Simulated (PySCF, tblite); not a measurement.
# C₆H₁₁F₃Ge: geometry, infrared bands and NMR shifts

What infrared bands and NMR shifts should C₆H₁₁F₃Ge (`C=C[C@@H](C[CH2][GeH3])C(F)(F)F`) show?

Programs: tblite 0.8.0 and PySCF 2.14.0, with density-fitted response routines of our own. Each step states its level of theory. These are calculated values for one molecule in the gas phase, unless marked as measured. Atoms are numbered from 0 throughout.

### 1 The starting structure

21 atoms, charge 0, multiplicity 1; geometry from: force field or distance geometry start.

Bonds of the start (Å): C0–C1 1.32, C1–C2 1.51, C2–C3 1.53, C3–C4 1.53, C4–Ge5 1.94, C2–C6 1.54, C6–F7 1.38, C6–F8 1.39, C6–F9 1.38, C0–H10 1.09, C0–H11 1.08, C1–H12 1.11, C2–H13 1.12, C3–H14 1.12, C3–H15 1.10, C4–H16 1.11, C4–H17 1.12, Ge5–H18 1.56, Ge5–H19 1.56, Ge5–H20 1.54.

### 2 Geometry optimisation with GFN2-xTB

The job: settings as JSON, then the geometry in Å.

```
{"job": {"kind": "relax", "xc": "GFN2-xTB", "basis": "xTB"}, "charge": 0, "multiplicity": 1}
C     -2.023900     1.869700     0.349400
C     -1.633500     0.621700     0.557300
C     -0.953600    -0.212600    -0.508600
C      0.454800    -0.622100    -0.078400
C      1.398400     0.568800     0.061600
Ge     3.183300    -0.025400     0.546800
C     -1.830600    -1.435000    -0.837700
F     -3.091300    -1.027200    -1.214500
F     -1.937000    -2.265200     0.274700
F     -1.273900    -2.158600    -1.870000
H     -2.508700     2.432900     1.147100
H     -1.899300     2.345900    -0.613700
H     -1.788500     0.179600     1.559000
H     -0.868500     0.384400    -1.452600
H      0.403900    -1.155100     0.907000
H      0.879700    -1.328100    -0.809100
H      1.038800     1.274000     0.839300
H      1.461100     1.104500    -0.914700
H      4.123800     1.207700     0.675600
H      3.129700    -0.763300     1.915800
H      3.726500    -0.979700    -0.534700
```

Launch:

```bash
$ OMP_NUM_THREADS=1 python probes_run.py task.json out
```

One launch serves the whole session: the jobs run in the order shown.

**Question.** This job is followed by: GFN2-xTB harmonic vibrations, gas phase; GIAO PBE0/pcSseg-1 NMR shielding, non-relativistic, gas phase. Predict these results of the whole session: strongest single infrared mode (GFN2-xTB); zero-point energy (GFN2-xTB); 13C shifts against TMS (PBE0/pcSseg-1); 1H shifts against TMS (PBE0/pcSseg-1, means over atoms taken as alike); 73Ge shifts against GeMe4 (PBE0/pcSseg-1); 19F shifts against CFCl3 (PBE0/pcSseg-1, means over atoms taken as alike).

As calculated:

| quantity | value |
| --- | --- |
| strongest single infrared mode (GFN2-xTB) | 2090 cm⁻¹, 448 km/mol |
| zero-point energy (GFN2-xTB) | 94.3 kcal/mol |
| 13C shifts against TMS (PBE0/pcSseg-1) | 142.3, 135.9, 130.4, 59.2, 28.7, 10.1 ppm |
| 1H shifts against TMS (PBE0/pcSseg-1, means over atoms taken as alike) | 5.94, 5.76, 5.69, 3.47, 2.46, 2.00, 1.53, 1.12, 0.53 ppm |
| 73Ge shifts against GeMe4 (PBE0/pcSseg-1) | -231 ppm |
| 19F shifts against CFCl3 (PBE0/pcSseg-1, means over atoms taken as alike) | -88.0 ppm |

Over 52 steps the energy fell by 0.320 eV; of the close pairs, Ge5–H19 changed most, 1.556 to 1.493 Å. No mode is imaginary among the 57: a minimum at this level. GFN2-xTB is a fitted tight-binding method: band positions and strengths are rough. Its intensities can rank the bands wrongly. C1 (alkene CH) lies farthest downfield among carbon, at 142.3 ppm; an sp2 carbon of a C=C bond. The most deshielded hydrogen is H12 (hydrogen on an alkene CH), at 5.94 ppm: olefinic region. Spin-orbit coupling is left out, which matters for shieldings and couplings at and beside the heavy atoms.

Wall time with 21 atoms in the input: PBE0/pcSseg-1 NMR shielding in PySCF, 2 min, on one thread of Arm Neoverse N1. Time covers all that its run computed. The hosts were shared with other jobs, which can slow a run.
